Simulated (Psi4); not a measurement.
# UHF/aug-cc-pVDZ (sweep point 1) run of CHClNSi (SMILES N#C[SiH]Cl)

What is the vertical ionisation energy of CHClNSi at UHF/aug-cc-pVDZ (sweep point 1)? 

Program for the calculation: Psi4 1.11.

## Step 1: The system as given

The species is CHClNSi (5 atoms), meant as a doublet with charge 0. SMILES: `N#C[SiH]Cl`. Geometry: relaxed at PBE0-D4/def2-TZVP.

Bond lengths: N1–C2 1.154 Å, C2–Si3 1.834 Å, Si3–Cl4 2.035 Å, Si3–H5 1.481 Å. Angles: N1–C2–Si3 174.6°, C2–Si3–Cl4 109.0°, C2–Si3–H5 108.9°, Cl4–Si3–H5 110.9°.

## Step 2: The energy at UHF/aug-cc-pVDZ (sweep point 1)

The input, input.in:

```
memory 1600 MB

molecule {
  0 2
  N     -1.370200     0.130500    -1.827500
  C     -0.756100     0.007500    -0.858000
  Si     0.105400    -0.310100     0.730000
  Cl     2.040100    -0.810700     0.347000
  H      0.030700     0.909000     1.567100
  units angstrom
  symmetry c1
}

set reference uhf
set puream true
set scf_type pk
set maxiter 150

e_tot = energy('scf/aug-cc-pVDZ')
```

Started as:

```bash
$ psi4 -i input.in -o input.out -n 1
```

input.out:

```text
[...]
  Running in c1 symmetry.
[...]
  Nuclear repulsion =  165.292693087771681
[...]
  Multiplicity = 2
[...]
  Nalpha       = 23
  Nbeta        = 22
[...]
    Number of basis functions: 109
[...]
   @UHF iter   1:  -841.22445615495099   -8.53027e-01   3.69702e-03 DIIS/ADIIS
[...]
   @UHF iter  17:  -841.36006261369403   -7.28140e-08   5.33252e-07 DIIS
[...]
   @S^2 Observed:                8.008897689E-01
[...]
    Orbital Energies [Eh]
    ---------------------
    Alpha Occupied:
       1A   -104.861062     2A    -68.891203     3A    -15.618868
       4A    -11.277871     5A    -10.589423     6A     -8.057285
       7A     -8.054429     8A     -8.053606     9A     -6.234637
      10A     -4.345650    11A     -4.338313    12A     -4.336956
      13A     -1.253158    14A     -1.137797    15A     -0.821420
      16A     -0.647645    17A     -0.578317    18A     -0.575977
      19A     -0.536911    20A     -0.509542    21A     -0.499298
      22A     -0.490815    23A     -0.380562
    Alpha Virtual:
      24A      0.037483    25A      0.039997    26A      0.052277
[...]
  @UHF Final Energy:  -841.36006261369403
   => Energetics <=
    Nuclear Repulsion Energy =            165.2926930877716813
    One-Electron Energy =               -1489.7257041662246593
    Two-Electron Energy =                 483.0729484647590084
    Total Energy =                       -841.3600626136940264
  UHF NO Occupations:
  HONO-2 :   21  A 1.9940219
  HONO-1 :   22  A 1.9824994
[...]
 Multipole Moments:
 ------------------------------------------------------------------------------------
     Multipole            Electronic (a.u.)      Nuclear  (a.u.)        Total (a.u.)
 ------------------------------------------------------------------------------------
 L = 1.  Multiply by 2.5417464519 to convert [e a0] to [Debye]
 Dipole X            :          2.1380774           -1.8534757            0.2846017
 Dipole Y            :         -1.6523693            1.6027199           -0.0496494
 Dipole Z            :          0.0385305            1.1734723            1.2120028
 Magnitude           :                                                    1.2459591
[...]
```

Run time: 8.1 s. Hardware: 1 thread of Intel Xeon 6975P-C (Granite Rapids), shared host; peak memory 0.54 GiB.

## Step 3: The singlet cation

The input, chclnsi.in:

```
memory 1600 MB

molecule {
  1 1
  N     -1.370200     0.130500    -1.827500
  C     -0.756100     0.007500    -0.858000
  Si     0.105400    -0.310100     0.730000
  Cl     2.040100    -0.810700     0.347000
  H      0.030700     0.909000     1.567100
  units angstrom
  symmetry c1
}

set globals {
  basis aug-cc-pVDZ
  reference rhf
  puream true
  scf_type pk
}

energy_value, wavefunction = energy('scf', return_wfn=True)
```

Started as:

```bash
$ psi4 chclnsi.in chclnsi.out -n 1
```

chclnsi.out:

```text
[...]
  Running in c1 symmetry.
[...]
  Nuclear repulsion =  165.292693087771681
[...]
  Multiplicity = 1
[...]
  Nalpha       = 22
  Nbeta        = 22
[...]
    Number of basis functions: 109
[...]
   @RHF iter   1:  -840.89743638300286   -5.26007e-01   3.69982e-03 ADIIS/DIIS
[...]
   @RHF iter  10:  -841.01424467365132   -1.47321e-07   6.04499e-07 DIIS
[...]
    Orbital Energies [Eh]
    ---------------------
    Doubly Occupied:
       1A   -105.103148     2A    -69.200037     3A    -15.837358
       4A    -11.490762     5A    -10.827889     6A     -8.294947
       7A     -8.292127     8A     -8.291530     9A     -6.533999
      10A     -4.640840    11A     -4.638900    12A     -4.637899
      13A     -1.448952    14A     -1.359440    15A     -1.041166
      16A     -0.866847    17A     -0.798484    18A     -0.775863
      19A     -0.733008    20A     -0.712817    21A     -0.694484
      22A     -0.689815
[...]
  @RHF Final Energy:  -841.01424467365132
   => Energetics <=
    Nuclear Repulsion Energy =            165.2926930877716813
    One-Electron Energy =               -1478.7933056452616256
    Two-Electron Energy =                 472.4863678838386818
    Total Energy =                       -841.0142446736513193
[...]
 Multipole Moments:
 ------------------------------------------------------------------------------------
     Multipole            Electronic (a.u.)      Nuclear  (a.u.)        Total (a.u.)
 ------------------------------------------------------------------------------------
 L = 1.  Multiply by 2.5417464519 to convert [e a0] to [Debye]
 Dipole X            :          1.4251296           -1.8534757           -0.4283460
 Dipole Y            :         -1.8137447            1.6027199           -0.2110248
 Dipole Z            :          0.9006273            1.1734723            2.0740996
 Magnitude           :                                                    2.1283564
[...]
```

It took 6.9 s on 1 thread of Intel Xeon 6975P-C (Granite Rapids), shared host; peak memory 0.54 GiB.

## Step 4: What came out

Level: UHF/aug-cc-pVDZ (sweep point 1).

| quantity | value |
| --- | --- |
| doublet CHClNSi: total energy | -841.36006 Eh |
| doublet CHClNSi: dipole moment | 3.17 D |
| doublet CHClNSi: HOMO energy (highest over α and β) | -10.36 eV |
| doublet CHClNSi: LUMO energy (lowest over α and β) | -0.08 eV |
| doublet CHClNSi: ⟨S²⟩ | 0.801 |
| singlet cation: total energy | -841.01424 Eh |
| singlet cation: HOMO energy | -18.77 eV |
| singlet cation: LUMO energy | -8.37 eV |
| singlet cation: HOMO–LUMO gap | 10.40 eV |
| vertical ionisation energy (to the singlet cation) | 9.410 eV |

In words: Removing an electron at fixed nuclei costs 9.41 eV (217 kcal/mol). Only the singlet of the ionised species was computed; a triplet could lie lower.
